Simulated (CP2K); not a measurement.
**revPBE-D3(BJ)/TZV2P-MOLOPT-PBE-GTH (core potential) run of C2H3AlF2 (SMILES C=[CH][Al]([F])[F])**

What is the energy change on altering one bond length of C2H3AlF2 at revPBE-D3(BJ)/TZV2P-MOLOPT-PBE-GTH (core potential)? 

The calculation is run with CP2K 2026.2.

### Step 1. The molecule

C2H3AlF2 has 8 atoms, charge 0, and is taken as a singlet. As SMILES, `C=[CH][Al]([F])[F]`. The coordinates come from a PBE0-D4/def2-TZVP relaxation.

Bond lengths: C1–C2 1.335 Å, C2–Al3 1.916 Å, Al3–F4 1.642 Å, Al3–F5 1.643 Å, C1–H6 1.087 Å, C1–H7 1.088 Å, C2–H8 1.089 Å. Angles: C1–C2–Al3 120.5°, C2–Al3–F4 122.8°, C2–Al3–F5 119.7°, F4–Al3–F5 117.5°, C1–C2–H8 117.7°, Al3–C2–H8 121.8°, C2–C1–H6 122.1°, C2–C1–H7 122.3°, H6–C1–H7 115.6°.

### Step 2. A single-point energy at revPBE-D3(BJ)/TZV2P-MOLOPT-PBE-GTH (core potential)

Contents of molecule.inp:

```
&GLOBAL
  PROJECT_NAME molecule
  RUN_TYPE ENERGY
  PRINT_LEVEL MEDIUM
&END

&FORCE_EVAL
  METHOD QS
  &DFT
    BASIS_SET_FILE_NAME BASIS_MOLOPT_UZH
    POTENTIAL_FILE_NAME POTENTIAL_UZH
    &QS
      METHOD GPW
      EPS_DEFAULT 1.0E-10
    &END
    &MGRID
      CUTOFF 400
      REL_CUTOFF 50
      NGRIDS 4
    &END
    &POISSON
      PERIODIC NONE
      POISSON_SOLVER MULTIPOLE
    &END
    &SCF
      SCF_GUESS ATOMIC
      EPS_SCF 1.0E-06
      MAX_SCF 50
      &OT
        MINIMIZER DIIS
        PRECONDITIONER FULL_ALL
      &END
      &OUTER_SCF
        EPS_SCF 1.0E-06
        MAX_SCF 10
      &END
    &END
    &XC
      &XC_FUNCTIONAL
        &PBE
          PARAMETRIZATION REVPBE
        &END
      &END
      &VDW_POTENTIAL
        POTENTIAL_TYPE PAIR_POTENTIAL
        &PAIR_POTENTIAL
          TYPE DFTD3(BJ)
          PARAMETER_FILE_NAME dftd3.dat
          REFERENCE_FUNCTIONAL revPBE
          R_CUTOFF 15
        &END
      &END
    &END
    &PRINT
      &MOMENTS
        PERIODIC F
        REFERENCE COM
        MAX_MOMENT 1
      &END
      &MO_CUBES
        NLUMO 3
        NHOMO -1
        WRITE_CUBE F
      &END
      &HIRSHFELD OFF
      &END
    &END
  &END
  &SUBSYS
    &CELL
      ABC 9.1 10.2 12
      PERIODIC NONE
    &END
    &COORD
      C      5.049900     5.020500     7.503900
      C      4.376400     4.449800     6.502700
      Al     4.324000     5.270600     4.772200
      F      3.514100     4.617300     3.502300
      F      5.114200     6.689000     4.519800
      H      5.585900     5.957900     7.378500
      H      5.099200     4.580400     8.497700
      H      3.865200     3.511000     6.708200
    &END
    &KIND C
      BASIS_SET TZV2P-MOLOPT-PBE-GTH-q4
      POTENTIAL GTH-PBE-q4
    &END
    &KIND Al
      BASIS_SET TZV2P-MOLOPT-PBE-GTH-q3
      POTENTIAL GTH-PBE-q3
    &END
    &KIND F
      BASIS_SET TZV2P-MOLOPT-PBE-GTH-q7
      POTENTIAL GTH-PBE-q7
    &END
    &KIND H
      BASIS_SET TZV2P-MOLOPT-PBE-GTH-q1
      POTENTIAL GTH-PBE-q1
    &END
  &END
&END
```

Launch:

```
$ OMP_NUM_THREADS=1 cp2k.psmp molecule.inp > molecule.out
```

What it wrote:

```text
CP2K| version string:                                       CP2K version 2026.2
[...]
 GLOBAL| Method name                                                        CP2K
[...]
 GLOBAL| Run type                                                         ENERGY
[...]
 DFT| Spin restricted Kohn-Sham (RKS) calculation                            RKS
 DFT| Multiplicity                                                             1
[...]
 DFT| Charge                                                                   0
[...]
 FUNCTIONAL| PBE:
[...]
 QS| Method:                                                                 GPW
[...]
 QS| Density cutoff [a.u.]:                                                200.0
[...]
 QS| Relative density cutoff [a.u.]:                                        25.0
[...]
                             - Atoms:                                          8
[...]
                             - Spherical basis functions:                    187
[...]
 Number of electrons:                                                         28
[...]
     1 OT DIIS     0.15E+00    2.7     0.10262427       -61.7991551935 -6.18E+01
[...]
    23 OT DIIS     0.15E+00    2.9     0.00000091       -63.8994537349 -1.73E-10
  *** SCF run converged in    23 steps ***
[...]
  Overlap energy of the core charge distribution:               0.00000190192825
  Self energy of the core charge distribution:               -165.23067524644776
  Core Hamiltonian energy:                                     47.43855935963081
  Hartree energy:                                              68.71366113160427
  Exchange-correlation energy:                                -14.80880170731503
  Dispersion energy:                                           -0.01219917429187
  Total energy:                                               -63.89945373489135
[...]
                     Mulliken Population Analysis
 #  Atom  Element  Kind  Atomic population                           Net charge
       1     C        1          3.994827                              0.005173
       2     C        1          4.062513                             -0.062513
       3     Al       2          1.899487                              1.100513
       4     F        3          7.484788                             -0.484788
       5     F        3          7.490698                             -0.490698
       6     H        4          1.016314                             -0.016314
       7     H        4          1.020847                             -0.020847
       8     H        4          1.030525                             -0.030525
 # Total charge                             28.000000                 -0.000000
[...]
  Dipole moment [Debye]
    X=  0.1979254E+00 Y= -0.8564479E+00 Z=  0.2233669E+01  Total=      2.4004070
[...]
 WARNING : did not converge in ot_eigensolver
 number of iterations          299  exceeded maximum
 current gradient / target gradient   3.7326644499843017E-004  /    1.0000000000000001E-005
[...]
 HOMO - LUMO gap [eV] :    5.206828
 ENERGY| Total FORCE_EVAL ( QS ) energy [hartree]            -63.899453734891352
[...]
```

It took 73 s on 1 thread of Intel Xeon at 2.70GHz, shared host; peak memory 0.96 GiB.

### Step 3. The distorted shape

Contents of run.inp:

```
&GLOBAL
 PROJECT_NAME run
 RUN_TYPE ENERGY
 PRINT_LEVEL MEDIUM
&END GLOBAL
&FORCE_EVAL
 METHOD QUICKSTEP
 &DFT
  BASIS_SET_FILE_NAME BASIS_MOLOPT_UZH
  POTENTIAL_FILE_NAME POTENTIAL_UZH
  &QS
   METHOD GPW
   EPS_DEFAULT 1.0E-10
  &END QS
  &MGRID
   CUTOFF 400
   REL_CUTOFF 50
   NGRIDS 4
  &END MGRID
  &POISSON
   PERIODIC NONE
   POISSON_SOLVER MULTIPOLE
  &END POISSON
  &SCF
   SCF_GUESS ATOMIC
   EPS_SCF 1.0E-06
   MAX_SCF 100
   ADDED_MOS 10
   &DIAGONALIZATION
    ALGORITHM STANDARD
   &END DIAGONALIZATION
   &MIXING
    METHOD BROYDEN_MIXING
    ALPHA 0.3
    NBUFFER 8
   &END MIXING
  &END SCF
  &XC
   &XC_FUNCTIONAL
    &PBE
     PARAMETRIZATION REVPBE
    &END PBE
   &END XC_FUNCTIONAL
   &VDW_POTENTIAL
    POTENTIAL_TYPE PAIR_POTENTIAL
    &PAIR_POTENTIAL
     TYPE DFTD3(BJ)
     PARAMETER_FILE_NAME dftd3.dat
     REFERENCE_FUNCTIONAL revPBE
     R_CUTOFF 15
    &END PAIR_POTENTIAL
   &END VDW_POTENTIAL
  &END XC
  &PRINT
   &MOMENTS
    PERIODIC F
    REFERENCE COM
    MAX_MOMENT 1
   &END MOMENTS
   &MO ON
    ENERGIES T
    OCCUPATION_NUMBERS T
    NDIGITS 6
    &EACH
     QS_SCF 0
    &END EACH
    ADD_LAST NUMERIC
   &END MO
   &HIRSHFELD OFF
   &END HIRSHFELD
  &END PRINT
 &END DFT
 &SUBSYS
  &CELL
   ABC 9.3 10.2 12
   PERIODIC NONE
  &END CELL
  &COORD
   C      5.015904     5.020500     7.503900
   C      4.342405     4.449800     6.502700
   Al     4.290004     5.270600     4.772200
   F      3.480105     4.617300     3.502300
   F      5.080205     6.689000     4.519800
   H      5.819896     6.426585     7.315802
   H      5.065204     4.580400     8.497700
   H      3.831204     3.511000     6.708200
  &END COORD
  &KIND C
   BASIS_SET TZV2P-MOLOPT-PBE-GTH-q4
   POTENTIAL GTH-PBE-q4
  &END KIND
  &KIND Al
   BASIS_SET TZV2P-MOLOPT-PBE-GTH-q3
   POTENTIAL GTH-PBE-q3
  &END KIND
  &KIND F
   BASIS_SET TZV2P-MOLOPT-PBE-GTH-q7
   POTENTIAL GTH-PBE-q7
  &END KIND
  &KIND H
   BASIS_SET TZV2P-MOLOPT-PBE-GTH-q1
   POTENTIAL GTH-PBE-q1
  &END KIND
 &END SUBSYS
&END FORCE_EVAL
```

Launch:

```
$ OMP_NUM_THREADS=1 cp2k.psmp run.inp > run.out
```

What it wrote, shortened:

```text
CP2K| version string:                                       CP2K version 2026.2
[...]
 GLOBAL| Method name                                                        CP2K
[...]
 GLOBAL| Run type                                                         ENERGY
[...]
 DFT| Spin restricted Kohn-Sham (RKS) calculation                            RKS
 DFT| Multiplicity                                                             1
[...]
 DFT| Charge                                                                   0
[...]
 FUNCTIONAL| PBE:
[...]
 QS| Method:                                                                 GPW
[...]
 QS| Density cutoff [a.u.]:                                                200.0
[...]
 QS| Relative density cutoff [a.u.]:                                        25.0
[...]
                             - Atoms:                                          8
[...]
                             - Spherical basis functions:                    187
[...]
 Number of electrons:                                                         28
[...]
     1 NoMix/Diag. 0.30E+00    2.9     1.77240475       -63.2748496893 -6.33E+01
[...]
    22 Broy./Diag. 0.30E+00    3.8     0.00000088       -63.8284157881 -5.73E-06
  *** SCF run converged in    22 steps ***
[...]
  Overlap energy of the core charge distribution:               0.00000155408393
  Self energy of the core charge distribution:               -165.23067524644776
  Core Hamiltonian energy:                                     47.11591901779764
  Hartree energy:                                              68.97754015630917
  Exchange-correlation energy:                                -14.67797577416198
  Dispersion energy:                                           -0.01322549564815
  Total energy:                                               -63.82841578806715
[...]
                     Mulliken Population Analysis
 #  Atom  Element  Kind  Atomic population                           Net charge
       1     C        1          4.056440                             -0.056440
       2     C        1          4.131678                             -0.131678
       3     Al       2          1.880194                              1.119806
[...]
  Dipole moment [Debye]
    X= -0.8607959E-01 Y= -0.1228090E+01 Z=  0.2081316E+01  Total=      2.4181582
 ENERGY| Total FORCE_EVAL ( QS ) energy [hartree]            -63.828415788067154
[...]
```

It took 85 s on 1 thread of Intel Xeon at 2.70GHz, shared host; peak memory 1.7 GiB.

### Step 4. Results

At revPBE-D3(BJ)/TZV2P-MOLOPT-PBE-GTH (core potential):

| quantity | value |
| --- | --- |
| first shape: total energy | -63.89945 Eh |
| first shape: dipole moment | 2.40 D |
| first shape: HOMO energy | -7.36 eV |
| first shape: LUMO energy | -2.16 eV |
| first shape: HOMO–LUMO gap | 5.21 eV |
| first shape: dispersion energy | -32.03 kJ/mol |
| distorted shape: total energy | -63.82842 Eh |
| distorted shape: dipole moment | 2.42 D |
| distorted shape: HOMO energy | -7.35 eV |
| distorted shape: LUMO energy | -2.21 eV |
| distorted shape: HOMO–LUMO gap | 5.15 eV |
| distorted shape: dispersion energy | -34.72 kJ/mol |
| energy change with the C1–H6 bond stretched from 1.087 to 1.631 Å | 1.933 eV |

In words: With the C1–H6 bond stretched from 1.087 to 1.631 Å the energy rises by 1.93 eV (45 kcal/mol). The first shape isn't relaxed at this level, so the change isn't measured from a minimum.
